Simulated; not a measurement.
# SnP3: the cost of one run

Computed with an electronic-structure code (DFT PBE, scalar-relativistic, plane waves, PAW, unless a step's input says otherwise).

## (1) The system as given

The structure is tetragonal, space group P4/mmm (No. 123). The conventional cell has a = 4.498 Å, b = 4.498 Å, c = 4.847 Å, α = 90.00°, β = 90.00°, γ = 90.00°. Sn (site symmetry 4/mmm) has 4 P at 2.25 Å as nearest neighbours. P (site symmetry mmm) has 2 Sn at 2.25 Å as nearest neighbours. P (site symmetry 4/mmm) has 8 P at 3.31 Å as nearest neighbours.

Structure file:

```cif
data_structure
_symmetry_space_group_name_H-M 'P4/mmm'
_symmetry_Int_Tables_number 123
_cell_length_a 4.4981
_cell_length_b 4.4981
_cell_length_c 4.8469
_cell_angle_alpha 90.000
_cell_angle_beta 90.000
_cell_angle_gamma 90.000
_cell_volume 98.07
loop_
_atom_site_label
_atom_site_type_symbol
_atom_site_symmetry_multiplicity
_atom_site_Wyckoff_symbol
_atom_site_fract_x
_atom_site_fract_y
_atom_site_fract_z
_atom_site_occupancy
Sn1 Sn 1 b 0.00000 0.00000 0.50000 1
P1 P 2 e 0.00000 0.50000 0.50000 1
P2 P 1 c 0.50000 0.50000 0.00000 1
```

The cell is invented: random cell by space group and Wyckoff sites (P4/mmm, No. 123). The dimensions are guesses.

## (2) The guess as it stands, on a coarse mesh

File input.yaml:

```yaml
crystal:
  lattice:
    - [4.49813558, 0.0, 0.0]
    - [0.0, 4.49813558, 0.0]
    - [0.0, 0.0, 4.84687523]
  atoms:
    - { symbol: Sn, position: [0.0, 0.0, 0.5] }
    - { symbol: P, position: [0.0, 0.5, 0.5] }
    - { symbol: P, position: [0.5, 0.0, 0.5] }
    - { symbol: P, position: [0.5, 0.5, 0.0] }
basis:
  ecutwfc: 420
kpoints:
  mp_grid: { grid: [4, 4, 4] }
hamiltonian:
  xc: pbe
scf:
  occupations: { method: gaussian, width: 0.1 }
  lower_state_search: "off"
output:
  forces: true
  stress: true
  eigenvalues: true
```

Run with:

```
$ dft run input.yaml --threads 1 --pin off --max-ram 2560MiB --backend cpu --events-out ev --progress --plain --runs-dir out
```

Q: Estimate wall time and peak memory on 1 thread of Intel Xeon at 2.50GHz (Skylake/Cascade Lake), shared host.

About 5.1 s, with a peak of 0.37 GiB.
